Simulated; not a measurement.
# CaZrF6: the cost of one run

Method: DFT PBE, scalar-relativistic, plane waves, PAW.

### 1 The structure to begin with

Symmetry: Fm-3m, No. 225, cubic system. Conventional cell: a = 8.537 Å, b = 8.537 Å, c = 8.537 Å, α = 90.00°, β = 90.00°, γ = 90.00°. Around Ca (site symmetry m-3m) lie 6 F at 2.25 Å. Zr (site symmetry m-3m) is surrounded by 6 F at 2.02 Å. Around F (site symmetry 4mm) lie 1 Zr at 2.02 Å and 1 Ca at 2.25 Å.

As a file:

```xyz
8
Lattice="0.0000 4.2683 4.2683 4.2683 0.0000 4.2683 4.2683 4.2683 0.0000" Properties=species:S:1:pos:R:3 pbc="T T T"
Ca    4.2683    4.2683    4.2683
Zr    0.0000    0.0000    0.0000
F     2.0163    4.2683    4.2683
F     6.5204    4.2683    4.2683
F     4.2683    2.0163    4.2683
F     4.2683    6.5204    4.2683
F     4.2683    4.2683    2.0163
F     4.2683    4.2683    6.5204
```

The structure comes from the Materials Project (structure only).

### 2 Ground state at the listed geometry

The input, input.yaml:

```yaml
crystal:
  lattice:
    - [0.0, 4.2683495, 4.2683495]
    - [4.2683495, 0.0, 4.2683495]
    - [4.2683495, 4.2683495, 0.0]
  atoms:
    - { symbol: Ca, position: [0.5, 0.5, 0.5] }
    - { symbol: Zr, position: [0.0, 0.0, 0.0] }
    - { symbol: F, position: [0.76381211, 0.23618789, 0.23618789] }
    - { symbol: F, position: [0.23618789, 0.76381211, 0.76381211] }
    - { symbol: F, position: [0.23618789, 0.76381211, 0.23618789] }
    - { symbol: F, position: [0.76381211, 0.23618789, 0.76381211] }
    - { symbol: F, position: [0.23618789, 0.23618789, 0.76381211] }
    - { symbol: F, position: [0.76381211, 0.76381211, 0.23618789] }
basis:
  ecutwfc: 420
  fft_grid_basis: typed
kpoints:
  mp_grid: { grid: [6, 6, 6] }
hamiltonian:
  xc: pbe
  pseudopotentials: { kind: paw }
scf:
  occupations: { method: gaussian, width: 0.05 }
output:
  forces: true
  stress: true
  eigenvalues: true
  bader: true
  write_density: true
  volumetric_format: npy
  elf: true
```

On the command line:

```sh
dft run input.yaml --threads 2 --pin off --max-ram 4096MiB --backend cpu --events-out ev --progress --plain --runs-dir out
```

**Question.** How long does this run take on 2 threads of Arm Neoverse N1, shared host, and how much memory does it need?

About 42 s, with a peak of 0.47 GiB.
